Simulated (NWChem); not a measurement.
System: C₂H₇O₂ cation; SMILES OCC[OH2+]

```xyz
11

O     -0.6346    -1.1299    -0.1737
C      0.6989    -0.7707     0.1827
C      0.7464     0.7089    -0.1878
O     -0.6123     1.1417     0.1514
H     -0.9476    -1.9328     0.2674
H      0.8712    -0.9194     1.2605
H      1.4421    -1.3419    -0.3920
H      1.4619     1.2890     0.4065
H      0.9049     0.8667    -1.2637
H     -1.0981     0.1861     0.0239
H     -0.9678     1.8600    -0.4000
```
Atoms are numbered in this order, from 1.

Program: NWChem. Coordinates come from a PBE0/def2-SVP optimisation. Level: PBE0/def2-SVP with SMD (1 M gas to 1 M solution), gas-phase geometry. Reactions with the solvent are ignored.

| solvent | dielectric constant | solvation free energy (kcal/mol) | cavity-dispersion-structure term (kcal/mol) |
|---|---|---|---|
| water | 78.4 | -68.5 | 3.1 |
| dichloromethane | 8.93 | -58.9 | -1.0 |
| tetrahydrofuran | 7.43 | -54.7 | -1.4 |
| anisole | 4.22 | -48.4 | -1.3 |
| acetone | 20.5 | -61.4 | -1.3 |
| 1-octanol | 9.86 | -64.0 | 0.5 |
